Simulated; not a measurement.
# LaHg2 (101): surface energy and levels

The task, for LaHg2: relax the bulk, then cut the (101) surface, relax it and get its surface energy and levels.

Method: DFT PBEsol, scalar-relativistic, plane waves, PAW.

1 further run of the same task is left out (it didn't finish).

### Step 1. Starting point

The structure is hexagonal, space group P6/mmm (No. 191). The conventional cell has a = 4.356 Å, b = 4.356 Å, c = 4.716 Å, α = 90.00°, β = 90.00°, γ = 120.00°. La (site symmetry 6/mmm) is surrounded by 12 Hg at 3.45 Å. Around Hg (site symmetry -6m2) lie 3 Hg at 2.51 Å.

As a file:

```cif
data_structure
_symmetry_space_group_name_H-M 'P6/mmm'
_symmetry_Int_Tables_number 191
_cell_length_a 4.3557
_cell_length_b 4.3557
_cell_length_c 4.7162
_cell_angle_alpha 90.000
_cell_angle_beta 90.000
_cell_angle_gamma 120.000
_cell_volume 77.49
loop_
_atom_site_label
_atom_site_type_symbol
_atom_site_symmetry_multiplicity
_atom_site_Wyckoff_symbol
_atom_site_fract_x
_atom_site_fract_y
_atom_site_fract_z
_atom_site_occupancy
La1 La 1 a 0.00000 0.00000 0.00000 1
Hg1 Hg 2 d 0.33333 0.66667 0.50000 1
```

### Step 2. Quick check of gap, pressure and forces

The input, input.yaml:

```yaml
crystal:
  lattice:
    - [4.3557215196, 0.0, 0.0]
    - [-2.1778607598, 3.7721654879, 0.0]
    - [0.0, 0.0, 4.7162100194]
  atoms:
    - { symbol: La, position: [0.0, 0.0, 0.0] }
    - { symbol: Hg, position: [0.3333333333, 0.6666666667, 0.5] }
    - { symbol: Hg, position: [0.6666666667, 0.3333333333, 0.5] }
basis:
  ecutwfc: 420
kpoints:
  mp_grid: { grid: [6, 6, 4] }
hamiltonian:
  xc: pbesol
scf:
  occupations: { method: gaussian, width: 0.1 }
output:
  forces: true
  stress: true
  eigenvalues: true
```

Command:

```console
dft run input.yaml --threads 4 --pin off --max-ram 10240MiB --backend cpu --events-out ev --progress --plain --runs-dir out
```

Standard output, cut to the lines that bear on the results:

```text
Warning: RAYON_NUM_THREADS=4 ignored (pool sized by the plan → 4); use --threads N
[...]
Pseudopotentials: kind: paw
Pseudopotential: La, paw, valence charge 11, recommended cutoff 420 eV (normal), La.paw
Pseudopotential: Hg, paw, valence charge 20, recommended cutoff 420 eV (normal), Hg.paw
Functional definition: PBEsol
[...]
Crystal: 3 atoms, lattice volume = 77.490 Å³
Basis set: ecut = 420 eV, 1545 PW (Γ), exchange–correlation on 60×60×64 points (8 copies of the dense FFT grid, shifted against one another)
Bands: 31, of which v1, the nominal top of the filled ones, is band 26 counted from 1 (25 counted from 0)
Symmetry: 24 space group operations
Space group: P6/mmm (ITA 191), of the structure as read, at distance tolerance 4.3e-5 Å
[...]
SCF iter   6: F=-33497.663902 eV  HF=-33497.663902 eV  |F-HF|=1.98e-8  |Δ(HF+E_count)|=   4.29e-8  Δρ=8.83e-6  dr2=5.65e-8  ethr=1.96e-10  ⟨swp⟩=8.2  Hψ=3122  notcnv=0
[...]
SCF converged after 6 iterations
Free energy (F): -33497.663902 eV
[...]
E sigma→0 (E₀):  -33497.655736 eV
Entropy (-TS):   -0.016332 eV (-5.444 meV/atom)
Fermi energy:    14.776582 eV
[...]
--- Forces (eV/Å), atoms counted from 1 ---
  atom   1  La    -0.00000000     0.00000000     0.00000000
  atom   2  Hg     0.00000000    -0.00000000     0.00000000
  atom   3  Hg    -0.00000000     0.00000000     0.00000000
[...]
--- Stress (GPa, compression-positive) ---
       18.520350       0.000000       0.000000
        0.000000      18.520350       0.000000
        0.000000       0.000000      -1.598601
  P = ⅓ Tr σ = 11.8140 GPa (118.140 kbar)
--- Band table (eV; the first three rows and the last of 21) ---
[...]
```

Run time: 0.93 s. Hardware: 4 threads of Arm Neoverse V1, shared host; peak memory 0.38 GiB.

The probe gives pressure 11.8 GPa, largest force 0.00 eV/Å, gap on this mesh none (metal). With stress or forces this large, a rough relaxation on a coarse mesh goes ahead of the careful one.

### Step 3. Coarse relaxation

input.yaml, as its differences from that of step 2:

```diff
@@ -21 +21,6 @@
   eigenvalues: true
+relax:
+  adjacent_minimum: "off"
+  f_tol: 0.05
+  max_steps: 80
+  cell: { stress_tol: 0.5 }
```

Command:

```console
dft run input.yaml --threads 4 --pin off --max-ram 10240MiB --backend cpu --events-out ev --progress --plain --runs-dir out
```

Standard output:

```text
Warning: RAYON_NUM_THREADS=4 ignored (pool sized by the plan → 4); use --threads N
Engine: dft, aarch64-unknown-linux-gnu
[... 4 set-up lines as earlier in the session ...]
  exchange = pbesol_x
  correlation = pbesol_c
Crystal: 3 atoms, lattice volume = 77.490 Å³
Basis set: ecut = 420 eV, 1545 PW (Γ), exchange–correlation on 60×60×64 points (8 copies of the dense FFT grid, shifted against one another)
Bands: 31, of which v1, the nominal top of the filled ones, is band 26 counted from 1 (25 counted from 0)
[... 2 set-up lines as earlier in the session ...]
k-points: 21 of 144
Non-local potential: La, projectors of the file, l = 0: 3, l = 1: 2, l = 2: 2, l = 3: 3
Non-local potential: Hg, projectors of the file, l = 0: 3, l = 1: 2, l = 2: 2, l = 3: 1
PAW form: soft (Blöchl's): semilocal exchange-correlation on the pseudo side does not see the compensation charge
PAW frozen core: La, regenerated for the run's functional, and the local potential with it (the file was generated under x = pbe(κ = 0.804, μ = 0.2195149727645171), c = pbe(β = 0.06672455060314922))
PAW frozen core: Hg, regenerated for the run's functional, and the local potential with it (the file was generated under x = pbe(κ = 0.804, μ = 0.2195149727645171), c = pbe(β = 0.06672455060314922))
PAW one-centre angular grid: La, 590 points (default); XC on 64 Gauss nodes
PAW one-centre angular grid: Hg, 590 points (default); XC on 64 Gauss nodes
Initial density: superposition of atomic densities (neutral atoms: chi_scale 0, normalization atom), corrected by the library's trained network
Initial wavefunctions: pseudopotential atomic-orbital guess
Functional: x = pbesol(κ = 0.804, μ = 0.12345679012345678), c = pbesol(β = 0.046)
SCF iter   1: F=—  HF=-33497.665614 eV  |F-HF|=—  |Δ(HF+E_count)|=         —  Δρ=4.45e-3  dr2=1.63e-2  ethr=1.77e-3  ⟨swp⟩=4.8  Hψ=2269  notcnv=0
preconditioner: auto → Resta (q_TF=auto, 2.545 Å⁻¹)  ε∞=7.5  [insulator: Δε(μ)=0.125 eV  Ē_g=9.513 eV  σ=0.100 eV  W_gap=0.60  n_scr=20 (ndim 8)  ℏωp=24.2 eV  f_vac=0.000  D(μ)=3.13/eV (n_scr^D=22)  ε∞_Penn≈7.5]
SCF iter   2: F=—  HF=-33497.664340 eV  |F-HF|=—  |Δ(HF+E_count)|=   1.27e-3  Δρ=2.15e-3  dr2=2.76e-3  ethr=3.20e-5  ⟨swp⟩=2.2  Hψ=1262  notcnv=0  defer=14
SCF iter   3: F=—  HF=-33497.663884 eV  |F-HF|=—  |Δ(HF+E_count)|=   4.56e-4  Δρ=6.84e-4  dr2=3.25e-4  ethr=5.41e-6  ⟨swp⟩=2.5  Hψ=1105  notcnv=0  defer=14
SCF iter   4: F=—  HF=-33497.663877 eV  |F-HF|=—  |Δ(HF+E_count)|=   7.44e-6  Δρ=1.15e-4  dr2=1.19e-5  ethr=6.38e-7  ⟨swp⟩=2.0  Hψ=786  notcnv=0  defer=14
SCF iter   5: F=—  HF=-33497.663902 eV  |F-HF|=—  |Δ(HF+E_count)|=   2.50e-5  Δρ=2.88e-5  dr2=8.70e-7  ethr=2.34e-8  ⟨swp⟩=2.1  Hψ=1086  notcnv=0  defer=14
SCF iter   6: F=-33497.663902 eV  HF=-33497.663902 eV  |F-HF|=1.98e-8  |Δ(HF+E_count)|=   4.29e-8  Δρ=8.83e-6  dr2=5.65e-8  ethr=1.96e-10  ⟨swp⟩=8.2  Hψ=3122  notcnv=0
SCF 1 converged in 6 iterations: F = -33497.663902 eV  dr2 = 5.65e-8
relax step   1: F+E_penalty+E_count = -33497.66390160 eV  Δ(F+E_penalty+E_count) = +0.000e0 eV  max|allowed force component| = 1.234e-16 eV/Å  Δτ_max = 0.0000 Å  P = +11.814 GPa  Ω = 77.490 Å³  (6 SCF iters, dr2 threshold 1.00e-7 eV, accepted)
Crystal: 3 atoms, lattice volume = 84.197 Å³
Basis set: ecut = 420 eV, 1653 PW (Γ), exchange–correlation on 60×60×64 points (8 copies of the dense FFT grid, shifted against one another)
Initial density: handed on by an earlier stage of this run
Initial wavefunctions: those handed on with the density
iter 1 solved again at ethr=6.06e-4 eV; its pass at ethr=3.10e-3 eV (dr2=3.09e-1 eV) is discarded
SCF iter   1: F=—  HF=-33498.348001 eV  |F-HF|=—  |Δ(HF+E_count)|=         —  Δρ=1.05e-2  dr2=3.09e-1  ethr=6.06e-4  ⟨swp⟩=1.1  Hψ=4200  notcnv=0
preconditioner: auto → Kerker (q_TF=auto, 2.510 Å⁻¹)  [metal: Δε(μ)=0.029 eV  Ē_g=9.581 eV  σ=0.100 eV  W_gap=0.16  n_scr=20 (ndim 8)  ℏωp=23.2 eV  f_vac=0.000  D(μ)=4.23/eV (n_scr^D=28)]
SCF iter   2: F=—  HF=-33498.291335 eV  |F-HF|=—  |Δ(HF+E_count)|=   5.67e-2  Δρ=6.03e-3  dr2=1.09e-1  ethr=6.06e-4  ⟨swp⟩=2.5  Hψ=845  notcnv=0  defer=1
SCF iter   3: F=—  HF=-33498.261834 eV  |F-HF|=—  |Δ(HF+E_count)|=   2.95e-2  Δρ=1.37e-3  dr2=3.43e-3  ethr=2.14e-4  ⟨swp⟩=2.4  Hψ=1202  notcnv=0  defer=10
SCF iter   4: F=—  HF=-33498.260836 eV  |F-HF|=—  |Δ(HF+E_count)|=   9.98e-4  Δρ=3.31e-4  dr2=1.86e-4  ethr=6.72e-6  ⟨swp⟩=2.2  Hψ=1216  notcnv=0  defer=10
SCF iter   5: F=—  HF=-33498.260803 eV  |F-HF|=—  |Δ(HF+E_count)|=   3.29e-5  Δρ=9.57e-5  dr2=1.22e-5  ethr=3.66e-7  ⟨swp⟩=2.1  Hψ=1126  notcnv=0  defer=10
SCF iter   6: F=—  HF=-33498.260802 eV  |F-HF|=—  |Δ(HF+E_count)|=   6.54e-7  Δρ=3.15e-5  dr2=1.70e-6  ethr=2.38e-8  ⟨swp⟩=2.0  Hψ=1152  notcnv=0  defer=10
SCF iter   7: F=-33498.260802 eV  HF=-33498.260802 eV  |F-HF|=6.03e-8  |Δ(HF+E_count)|=   2.81e-7  Δρ=9.06e-6  dr2=1.35e-7  ethr=5.88e-10  ⟨swp⟩=9.2  Hψ=3595  notcnv=0
SCF 2 converged in 7 iterations: F = -33498.260802 eV  dr2 = 1.35e-7
relax step   2: F+E_penalty+E_count = -33498.26080211 eV  Δ(F+E_penalty+E_count) = -5.969e-1 eV  max|allowed force component| = 5.551e-17 eV/Å  Δτ_max = 0.0000 Å  P = +1.932 GPa  Ω = 84.197 Å³  energy of the carried Pulay correction = -1.349e-3 eV  (7 SCF iters, dr2 threshold 3.00e-7 eV, accepted)
Crystal: 3 atoms, lattice volume = 84.696 Å³
Basis set: ecut = 420 eV, 1641 PW (Γ), exchange–correlation on 60×60×64 points (8 copies of the dense FFT grid, shifted against one another)
iter 1 solved again at ethr=3.08e-5 eV; its pass at ethr=3.10e-3 eV (dr2=1.57e-2 eV) is discarded
SCF iter   1: F=—  HF=-33498.583791 eV  |F-HF|=—  |Δ(HF+E_count)|=         —  Δρ=3.32e-3  dr2=1.51e-2  ethr=3.08e-5  ⟨swp⟩=2.4  Hψ=4583  notcnv=0
preconditioner: auto → Kerker (q_TF=auto, 2.507 Å⁻¹)  [metal: Δε(μ)=0.048 eV  Ē_g=9.221 eV  σ=0.100 eV  W_gap=0.26  n_scr=20 (ndim 8)  ℏωp=23.2 eV  f_vac=0.000  D(μ)=4.29/eV (n_scr^D=40)]
SCF iter   2: F=—  HF=-33498.581203 eV  |F-HF|=—  |Δ(HF+E_count)|=   2.59e-3  Δρ=2.14e-3  dr2=6.73e-3  ethr=2.96e-5  ⟨swp⟩=1.5  Hψ=663  notcnv=0
SCF iter   3: F=—  HF=-33498.579507 eV  |F-HF|=—  |Δ(HF+E_count)|=   1.70e-3  Δρ=3.53e-4  dr2=8.66e-5  ethr=1.32e-5  ⟨swp⟩=2.1  Hψ=957  notcnv=0
SCF iter   4: F=—  HF=-33498.579501 eV  |F-HF|=—  |Δ(HF+E_count)|=   6.35e-6  Δρ=1.25e-4  dr2=2.46e-5  ethr=1.70e-7  ⟨swp⟩=2.0  Hψ=1181  notcnv=0
SCF iter   5: F=—  HF=-33498.579495 eV  |F-HF|=—  |Δ(HF+E_count)|=   5.38e-6  Δρ=3.65e-5  dr2=2.50e-6  ethr=4.83e-8  ⟨swp⟩=2.1  Hψ=1091  notcnv=0
SCF iter   6: F=-33498.579495 eV  HF=-33498.579495 eV  |F-HF|=1.29e-7  |Δ(HF+E_count)|=   6.51e-7  Δρ=1.26e-5  dr2=2.67e-7  ethr=5.88e-10  ⟨swp⟩=8.7  Hψ=3670  notcnv=0
the search or the solves at the SCF's close seem to have found levels that the self-consistency loop had missed (the run counts 1). By its estimate they hold under 1e-12 electrons; where the run keeps them, the occupations were computed again with them
SCF 3 converged in 6 iterations: F = -33498.579495 eV  dr2 = 2.67e-7
relax step   3: F+E_penalty+E_count = -33498.57949471 eV  Δ(F+E_penalty+E_count) = -3.187e-1 eV  max|allowed force component| = 1.480e-16 eV/Å  Δτ_max = 0.0000 Å  P = -0.702 GPa  Ω = 84.696 Å³  energy of the carried Pulay correction = -1.518e-3 eV  (6 SCF iters, dr2 threshold 3.00e-7 eV, accepted)
[... from here on, the SCF cycles and remarks between the steps are left out ...]
relax step   4: F+E_penalty+E_count = -33498.77609942 eV  Δ(F+E_penalty+E_count) = -1.966e-1 eV  max|allowed force component| = 8.635e-17 eV/Å  Δτ_max = 0.0000 Å  P = -1.093 GPa  Ω = 82.828 Å³  energy of the carried Pulay correction = -1.236e-3 eV  (7 SCF iters, dr2 threshold 3.00e-7 eV, accepted)
relax step   5: F+E_penalty+E_count = -33498.92330185 eV  Δ(F+E_penalty+E_count) = -1.472e-1 eV  max|allowed force component| = 1.850e-16 eV/Å  Δτ_max = 0.0000 Å  P = -0.633 GPa  Ω = 80.042 Å³  energy of the carried Pulay correction = -7.619e-4 eV  (7 SCF iters, dr2 threshold 3.00e-7 eV, accepted)
relax step   6: F+E_penalty+E_count = -33499.04313009 eV  Δ(F+E_penalty+E_count) = -1.198e-1 eV  max|allowed force component| = 1.480e-16 eV/Å  Δτ_max = 0.0000 Å  P = +0.149 GPa  Ω = 77.093 Å³  energy of the carried Pulay correction = -2.340e-4 eV  (6 SCF iters, dr2 threshold 3.00e-7 eV, accepted)
relax step   7: F+E_penalty+E_count = -33499.13819856 eV  Δ(F+E_penalty+E_count) = -9.507e-2 eV  max|allowed force component| = 7.401e-17 eV/Å  Δτ_max = 0.0000 Å  P = +0.507 GPa  Ω = 74.405 Å³  energy of the carried Pulay correction = +2.611e-4 eV  (7 SCF iters, dr2 threshold 3.00e-7 eV, accepted)
relax step   8: F+E_penalty+E_count = -33499.16110905 eV  Δ(F+E_penalty+E_count) = -2.291e-2 eV  max|allowed force component| = 1.480e-16 eV/Å  Δτ_max = 0.0000 Å  P = +1.430 GPa  Ω = 71.636 Å³  energy of the carried Pulay correction = +7.940e-4 eV  (7 SCF iters, dr2 threshold 3.00e-7 eV, accepted)
relax step   9: F+E_penalty+E_count = -33499.17573722 eV  Δ(F+E_penalty+E_count) = -1.463e-2 eV  max|allowed force component| = 3.701e-17 eV/Å  Δτ_max = 0.0000 Å  P = -0.087 GPa  Ω = 73.722 Å³  energy of the carried Pulay correction = +3.676e-4 eV  (7 SCF iters, dr2 threshold 3.00e-7 eV, accepted)
relax step  10: F+E_penalty+E_count = -33499.20233506 eV  Δ(F+E_penalty+E_count) = -2.660e-2 eV  max|allowed force component| = 7.401e-17 eV/Å  Δτ_max = 0.0000 Å  P = +0.659 GPa  Ω = 73.722 Å³  stress off target by 1.19e0 GPa  SCF on the basis re-selected at this cell (its energy is not comparable with the rows above)  (6 SCF iters)
relax step  11: F+E_penalty+E_count = -33499.20563139 eV  Δ(F+E_penalty+E_count) = -3.296e-3 eV  max|allowed force component| = 3.701e-17 eV/Å  Δτ_max = 0.0000 Å  P = -0.511 GPa  Ω = 74.525 Å³  energy of the carried Pulay correction = -1.553e-4 eV  (5 SCF iters, dr2 threshold 3.00e-7 eV, accepted)
relax step  12: F+E_penalty+E_count = -33499.20684051 eV  Δ(F+E_penalty+E_count) = -1.209e-3 eV  max|allowed force component| = 1.110e-16 eV/Å  Δτ_max = 0.0000 Å  P = +0.011 GPa  Ω = 74.054 Å³  energy of the carried Pulay correction = -6.693e-5 eV  (4 SCF iters, dr2 threshold 3.00e-7 eV, accepted)
iter 1 solved again at ethr=1.84e-8 eV; its pass at ethr=3.10e-3 eV (dr2=9.36e-6 eV) is discarded
SCF iter   1: F=—  HF=-33499.206912 eV  |F-HF|=—  |Δ(HF+E_count)|=         —  Δρ=1.04e-4  dr2=4.50e-7  ethr=1.84e-8  ⟨swp⟩=4.2  Hψ=4734  notcnv=0
preconditioner: auto → Resta (q_TF=auto, 2.564 Å⁻¹)  ε∞=7.7  [insulator: Δε(μ)=0.128 eV  Ē_g=9.582 eV  σ=0.100 eV  W_gap=0.53  n_scr=26 (ndim 8)  ℏωp=24.8 eV  f_vac=0.000  D(μ)=0.57/eV (n_scr^D=0)  ε∞_Penn≈7.7]
SCF iter   2: F=—  HF=-33499.206918 eV  |F-HF|=—  |Δ(HF+E_count)|=   6.69e-6  Δρ=5.34e-5  dr2=1.53e-7  ethr=8.82e-10  ⟨swp⟩=1.8  Hψ=705  notcnv=0
SCF iter   3: F=—  HF=-33499.206920 eV  |F-HF|=—  |Δ(HF+E_count)|=   1.33e-6  Δρ=3.21e-6  dr2=5.03e-9  ethr=2.99e-10  ⟨swp⟩=2.6  Hψ=1134  notcnv=0
SCF iter   4: F=-33499.206920 eV  HF=-33499.206920 eV  |F-HF|=3.64e-11  |Δ(HF+E_count)|=   1.65e-9  Δρ=8.68e-7  dr2=3.63e-10  ethr=5.88e-12  ⟨swp⟩=5.5  Hψ=2484  notcnv=0
SCF 13 converged in 4 iterations: F = -33499.206920 eV  dr2 = 3.63e-10
relax step  13: F+E_penalty+E_count = -33499.20691966 eV  Δ(F+E_penalty+E_count) = -7.915e-5 eV  max|allowed force component| = 1.480e-16 eV/Å  Δτ_max = 0.0000 Å  P = +0.010 GPa  Ω = 74.054 Å³  stress off target by 1.68e-2 GPa  SCF on the basis re-selected at this cell (its energy is not comparable with the rows above)  (4 SCF iters)
basis re-selected at this cell: Δ(F+E_penalty+E_count) = -7.915e-5 eV, ΔP = -0.001 GPa vs the last step (what re-selecting the basis moved, of the pressure what is left beyond the Pulay correction that the steps carried, after the strain that the cell walked since its last selection, with what the two solves' SCF thresholds leave and, on support functions, any second-order correction that the steps lacked; it is no measure of the basis error at this ecutwfc). This SCF's stress stands 1.68e-2 GPa from its target on what of the cell is left free (relax.cell.stress_tol is 5.00e-1 GPa) and its largest allowed force component is 1.48e-16 eV/Å (relax.f_tol is 5.00e-2 eV/Å): within both
SCF converged after 4 iterations
Free energy (F): -33499.206920 eV
Harris-Foulkes:  -33499.206920 eV  (|F-HF|=3.64e-11)
Internal energy: -33499.204071 eV  (E = F + TS)
E sigma→0 (E₀):  -33499.205495 eV
Entropy (-TS):   -0.002849 eV (-0.950 meV/atom)
Fermi energy:    15.289829 eV
--- Per-component energies (eV) ---
  E_band       = -772.311368
  E_kinetic    = 1402.059408
  E_local      = -5820.630411  (includes V_loc(G=0)·N_el)
  E_nonlocal   = 244.859809
  E_hartree    = 2512.402695
  E_xc         = -579.387344
  E_vxc        = -674.870756  (∫ρ·V_xc dr)
  E_paw        = -24927.344054  (= ΣΔE_a)
  E_vpaw       = -948.537573  (= ΣTr[D̂ρ^β])
  E_aug_tail   = 0.001787  (compensation charges beyond the density's cutoff)
  E_ewald      = -6331.992771
  E_core_change = 0.826812  (= ΣΔE_core)
  E_smearing   = -0.002849  (= −TS)
  E_closure    = -0.000000  (closes the sum)
  Σ components = -33499.206920   (vs F -33499.206920, Δ=0.00e0)
--- Forces (eV/Å), atoms counted from 1 ---
  atom   1  La     0.00000000    -0.00000000     0.00000000
  atom   2  Hg    -0.00000000     0.00000000     0.00000000
  atom   3  Hg     0.00000000    -0.00000000     0.00000000
  max |Σ_I F_I| component: 1.05e-29 eV/Å
--- Stress (GPa, compression-positive) ---
        0.006548       0.000000       0.000000
        0.000000       0.006548       0.000000
        0.000000       0.000000       0.016790
  P = ⅓ Tr σ = 0.0100 GPa (0.100 kbar)
--- Band table (eV; the first three rows and the last of 21) ---
  k-point 0: bands = ["-99.9980", "-99.9948", "-48.3868", "-48.3868", "-48.3452", "-48.3387", "-48.3387", "-48.3370", "-17.4594", "-1.2260", "-1.2260", "-0.3008", "6.9391", "7.4163", "7.8699", "7.8699", "8.0260", "8.1455", "8.1455", "8.3256", "8.3256", "8.7239", "8.7239", "14.0614", "14.0614", "14.5225", "15.0476", "17.0025", "17.0025", "17.3800", "17.4685"]
  k-point 1: bands = ["-99.9979", "-99.9947", "-48.3864", "-48.3864", "-48.3503", "-48.3419", "-48.3383", "-48.3383", "-17.3529", "-1.2890", "-1.0952", "-1.0952", "7.3360", "7.7417", "7.7417", "7.9549", "7.9549", "8.1592", "8.1592", "8.4719", "8.6049", "8.6354", "8.6354", "15.1010", "15.1271", "15.1271", "16.1726", "16.6778", "16.6778", "16.8082", "17.4033"]
  k-point 2: bands = ["-99.9978", "-99.9947", "-48.3860", "-48.3860", "-48.3554", "-48.3468", "-48.3380", "-48.3380", "-17.2422", "-2.1189", "-0.9578", "-0.9578", "7.4729", "7.4729", "7.5547", "7.9573", "7.9573", "7.9885", "7.9885", "8.5384", "8.5384", "9.2397", "11.0611", "12.5462", "15.9868", "15.9868", "16.4345", "16.4345", "16.8149", "17.1657", "17.4266"]
  k-point 20: bands = ["-99.9963", "-99.9963", "-48.3903", "-48.3620", "-48.3620", "-48.3511", "-48.3511", "-48.3337", "-17.2400", "-2.0687", "-1.0118", "-1.0118", "7.3379", "7.3959", "7.5903", "7.5903", "8.0709", "8.0709", "8.5755", "8.8483", "8.8483", "9.2485", "11.3459", "11.3459", "14.8411", "14.8411", "16.1291", "17.0609", "17.0609", "17.3248", "17.3655"]
--- Relaxed structure (11 steps of the walk, 11 accepted, 2 SCFs on fresh bases) ---
  F+E_penalty+E_count = -33499.20691966 eV   max|allowed force component| = 1.480e-16 eV/Å   (the final SCF, on the basis selected at the relaxed cell)
  cell:  # Å, volume = 74.0542 Å³
    - [5.0436646369409335, 2.2300277143171006e-33, 0.0]
    - [-2.5218323184704667, 4.367941703760066, 0.0]
    - [0.0, 0.0, 3.3614485048816647]
  atoms:
    - { symbol: La, position: [1.2067309130816095e-34, -8.50258999094291e-51, 0.0] }
    - { symbol: Hg, position: [0.33333333333333326, 0.6666666666666665, 0.49999999999999994] }
    - { symbol: Hg, position: [0.6666666666666665, 0.33333333333333326, 0.49999999999999994] }
```

It took 13 s on 4 threads of Arm Neoverse V1, shared host; peak memory 0.39 GiB.

Relaxation path:

```
step  energy from step 1 (eV/cell)  largest force component (eV/Å)  pressure (GPa)  volume (Å³)
   1                        0.0000                          0.0000           11.81        77.49
   2                       -0.5969                          0.0000            1.93        84.20
   3                       -0.9156                          0.0000           -0.70        84.70
   4                       -1.1122                          0.0000           -1.09        82.83
   5                       -1.2594                          0.0000           -0.63        80.04
   6                       -1.3792                          0.0000            0.15        77.09
   7                       -1.4743                          0.0000            0.51        74.40
   8                       -1.4972                          0.0000            1.43        71.64
   9                       -1.5118                          0.0000           -0.09        73.72
  10                       -1.5384                          0.0000            0.66        73.72
  11                       -1.5417                          0.0000           -0.51        74.53
  12                       -1.5429                          0.0000            0.01        74.05
  13                       -1.5430                          0.0000            0.01        74.05
```

Step 1 is the start. Steps 10, 13 each repeat the geometry before them on a plane-wave basis chosen anew, so the energy can jump there without any move.

|  | before | after | change |
| --- | --- | --- | --- |
| a (Å) | 4.356 | 5.044 | +15.8 % |
| b (Å) | 4.356 | 5.044 | +15.8 % |
| c (Å) | 4.716 | 3.361 | -28.7 % |
| volume (Å³/atom) | 25.83 | 24.68 | -4.4 % |
| shortest distance (Å) | 2.515 | 2.912 | +15.8 % |
| space group (0.01 Å) | P6/mmm | P6/mmm | same |

Forces and stress were held to the start's 24 operations: a distortion of lower symmetry was not tested.

(Continued in part 2 of 3.)
